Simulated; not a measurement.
# HfSeS: the cost of one run

Method: DFT PBE, scalar-relativistic, plane waves, PAW.

## Step 1: The starting structure

Symmetry: P6_3/mmc, No. 194, hexagonal system. Conventional cell: a = 4.583 Å, b = 4.583 Å, c = 7.866 Å, α = 90.00°, β = 90.00°, γ = 120.00°. Hf (site symmetry -3m) has 6 Se at 3.30 Å and 6 S at 3.30 Å in its first shell of neighbours. Around Se (site symmetry -6m2) lie 3 S at 2.65 Å and 6 Hf at 3.30 Å. S (site symmetry -6m2) has 3 Se at 2.65 Å and 6 Hf at 3.30 Å in its first shell of neighbours.

Coordinates:

```cif
data_structure
_symmetry_space_group_name_H-M 'P6_3/mmc'
_symmetry_Int_Tables_number 194
_cell_length_a 4.5834
_cell_length_b 4.5834
_cell_length_c 7.8657
_cell_angle_alpha 90.000
_cell_angle_beta 90.000
_cell_angle_gamma 120.000
_cell_volume 143.10
loop_
_atom_site_label
_atom_site_type_symbol
_atom_site_symmetry_multiplicity
_atom_site_Wyckoff_symbol
_atom_site_fract_x
_atom_site_fract_y
_atom_site_fract_z
_atom_site_occupancy
Hf1 Hf 2 a 0.00000 0.00000 0.00000 1
Se1 Se 2 d 0.33333 0.66667 0.75000 1
S1 S 2 c 0.33333 0.66667 0.25000 1
```

A structure generator made this guess: species swapped into a database cell of CeCuSn (P6_3/mmc, No. 194), with Hf on the Ce sites, S on the Cu sites and Se on the Sn sites. The dimensions are guesses.

## Step 2: A first look at the guess

input.yaml reads:

```yaml
crystal:
  lattice:
    - [4.58341512, 0.0, 0.0]
    - [-2.29170756, 3.96935393, 0.0]
    - [0.0, 0.0, 7.86571529]
  atoms:
    - { symbol: Hf, position: [0.0, 0.0, 0.0] }
    - { symbol: Hf, position: [0.0, 0.0, 0.5] }
    - { symbol: Se, position: [0.33333333, 0.66666667, 0.75] }
    - { symbol: Se, position: [0.66666667, 0.33333333, 0.25] }
    - { symbol: S, position: [0.33333333, 0.66666667, 0.25] }
    - { symbol: S, position: [0.66666667, 0.33333333, 0.75] }
basis:
  ecutwfc: 420
kpoints:
  mp_grid: { grid: [6, 6, 2] }
hamiltonian:
  xc: pbe
scf:
  occupations: { method: gaussian, width: 0.1 }
  lower_state_search: "off"
output:
  forces: true
  stress: true
  eigenvalues: true
```

On the command line:

```bash
> dft run input.yaml --threads 1 --pin off --max-ram 2560MiB --backend cpu --events-out ev --progress --plain --runs-dir out
```

Q: Estimate wall time and peak memory on 1 thread of Arm Neoverse V1, shared host.

About 7.4 s, with a peak of 0.44 GiB.
